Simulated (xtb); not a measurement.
# B2PH5O (SMILES BOBP) at GFN2-xTB

Wanted: a structure relaxation of B2PH5O. 

The calculation is run with xtb 6.7.1.

5 further runs of the same task are left out: 5 set aside as unsound or not needed.

**1. Starting point**

B2PH5O has 9 atoms, charge 0, and is taken as a singlet. SMILES: `BOBP`. All atoms were displaced at random from a relaxed shape. The run starts from this shape.

Bond lengths: B1–O2 1.348 Å, O2–B3 1.235 Å, B3–P4 1.966 Å, B1–H5 1.144 Å, B1–H6 1.178 Å, B3–H7 1.160 Å, P4–H8 1.337 Å, P4–H9 1.347 Å. Angles: B1–O2–B3 170.9°, O2–B3–P4 124.6°, O2–B1–H5 118.1°, O2–B1–H6 115.9°, O2–B3–H7 119.4°, P4–B3–H7 115.6°, B3–P4–H8 90.9°, B3–P4–H9 96.2°, H5–B1–H6 122.4°, H8–P4–H9 96.4°.

**2. A structure relaxation at GFN2-xTB**

struc.xyz reads:

```xyz
9
start
B     -0.20776     1.86641     0.18941
O      0.34342     0.63596     0.17468
B      0.66474    -0.55617     0.14612
P     -0.60530    -2.05659     0.16247
H     -0.29322     2.40724     1.19394
H     -0.21079     2.44084    -0.83949
H      1.78479    -0.84590     0.23392
H      0.07956    -2.67384    -0.80558
H     -1.51924    -1.48242    -0.64356
```

The run is started by

```bash
$ xtb struc.xyz -o lax --gfn 2 --parallel 1 | tee run.log
```

What it wrote:

```text
* xtb version 6.7.1
[...]
          :  # basis functions                  27          :
[...]
          :  # electrons                        22          :
[...]
          :  Hamiltonian                  GFN2-xTB          :
[...]
          :  net charge                          0          :
          :  unpaired electrons                  0          :
[...]
   *** convergence criteria satisfied after 12 iterations ***
[...]
   *** GEOMETRY OPTIMIZATION CONVERGED AFTER 9 ITERATIONS ***
[...]
   *** convergence criteria satisfied after 3 iterations ***
[...]
         ::                     SUMMARY                     ::
         :::::::::::::::::::::::::::::::::::::::::::::::::::::
         :: total energy             -11.680618312876 Eh    ::
         :: gradient norm              0.001342718469 Eh/a0 ::
         :: HOMO-LUMO gap              4.209428579568 eV    ::
         ::.................................................::
         :: SCC energy               -11.784896527974 Eh    ::
         :: -> isotropic ES            0.052825991292 Eh    ::
         :: -> anisotropic ES          0.003641964814 Eh    ::
         :: -> anisotropic XC          0.001500564102 Eh    ::
         :: -> dispersion             -0.004189098630 Eh    ::
         :: repulsion energy           0.104278215098 Eh    ::
         :: add. restraining           0.000000000000 Eh    ::
         :: total charge              -0.000000000000 e     ::
         :::::::::::::::::::::::::::::::::::::::::::::::::::::
[...]
        11        2.0000           -0.3794395             -10.3251 (HOMO)
        12                         -0.2247458              -6.1156 (LUMO)
[...]
     #   Z          covCN         q      C6AA      α(0)
     1   5 B        2.664     0.300    17.174     6.974
     2   8 O        1.585    -0.242    18.068     5.736
     3   5 B        2.678     0.324    16.818     6.893
     4  15 P        2.913    -0.216   170.264    23.445
     5   1 H        0.936    -0.084     5.028     3.506
     6   1 H        0.936    -0.086     5.076     3.523
     7   1 H        0.936    -0.088     5.152     3.549
     8   1 H        0.977     0.048     2.333     2.387
     9   1 H        0.977     0.043     2.400     2.421
[...]
     #   Z sym  total        # sym  WBO       # sym  WBO       # sym  WBO
 ---------------------------------------------------------------------------
     1   5 B    3.318 --     2 O    1.301     6 H    0.947     5 H    0.947
     2   8 O    2.675 --     3 B    1.339     1 B    1.301
     3   5 B    3.378 --     2 O    1.339     4 P    0.967     7 H    0.939
     4  15 P    2.990 --     9 H    0.967     3 B    0.967     8 H    0.960
     5   1 H    0.993 --     1 B    0.947
     6   1 H    0.993 --     1 B    0.947
     7   1 H    0.992 --     3 B    0.939
     8   1 H    0.997 --     4 P    0.960
     9   1 H    0.998 --     4 P    0.967
 ---------------------------------------------------------------------------
[...]
molecular dipole:
                 x           y           z       tot (Debye)
 q only:        0.126       0.228      -0.172
   full:        0.269       0.397      -0.400       1.587
molecular quadrupole (traceless):
[...]
          | TOTAL ENERGY              -11.680618312876 Eh   |
          | GRADIENT NORM               0.001342718469 Eh/α |
          | HOMO-LUMO GAP               4.209428579568 eV   |
           -------------------------------------------------
[...]
```

Standard error:

```text
normal termination of xtb
```

It took 0.2 s on 1 thread of Intel Xeon at 2.50GHz (Skylake/Cascade Lake), shared host.

Step by step:

```
step  energy from the first frame kept (eV)
   0                                 0.0000
   1                                -0.1936
   2                                -0.2696
   3                                -0.2814
   4                                -0.2804
   5                                -0.2858
   6                                -0.2865
   7                                -0.2871
   8                                -0.2874
```

After the run. Bond lengths: B1–O2 1.300 Å, O2–B3 1.293 Å, B3–P4 1.935 Å, B1–H5 1.178 Å, B1–H6 1.178 Å, B3–H7 1.179 Å, P4–H8 1.381 Å, P4–H9 1.385 Å. Angles: B1–O2–B3 176.8°, O2–B3–P4 119.9°, O2–B1–H5 119.3°, O2–B1–H6 119.0°, O2–B3–H7 120.6°, P4–B3–H7 119.4°, B3–P4–H8 96.3°, B3–P4–H9 96.6°, H5–B1–H6 121.7°, H8–P4–H9 93.6°.

**3. What came out**

Level: GFN2-xTB.

| quantity | value |
| --- | --- |
| total energy at the end | -11.68062 Eh |
| dipole moment | 1.59 D |
| HOMO energy | -10.33 eV |
| LUMO energy | -6.12 eV |
| HOMO–LUMO gap | 4.21 eV |
| dispersion energy | -11.00 kJ/mol |
| mean polarisability (D4 model) | 58.4 bohr³ |

What this shows: At the final geometry: Bond lengths: B1–O2 1.300 Å, O2–B3 1.293 Å, B3–P4 1.935 Å, B1–H5 1.178 Å, B1–H6 1.178 Å, B3–H7 1.179 Å, P4–H8 1.381 Å, P4–H9 1.385 Å. Angles: B1–O2–B3 176.8°, O2–B3–P4 119.9°, O2–B1–H5 119.3°, O2–B1–H6 119.0°, O2–B3–H7 120.6°, P4–B3–H7 119.4°, B3–P4–H8 96.3°, B3–P4–H9 96.6°, H5–B1–H6 121.7°, H8–P4–H9 93.6°. The optimisation took 9 steps and changed the energy by -0.287 eV. Mulliken charges run from -0.24 on O2 to +0.32 on B3.
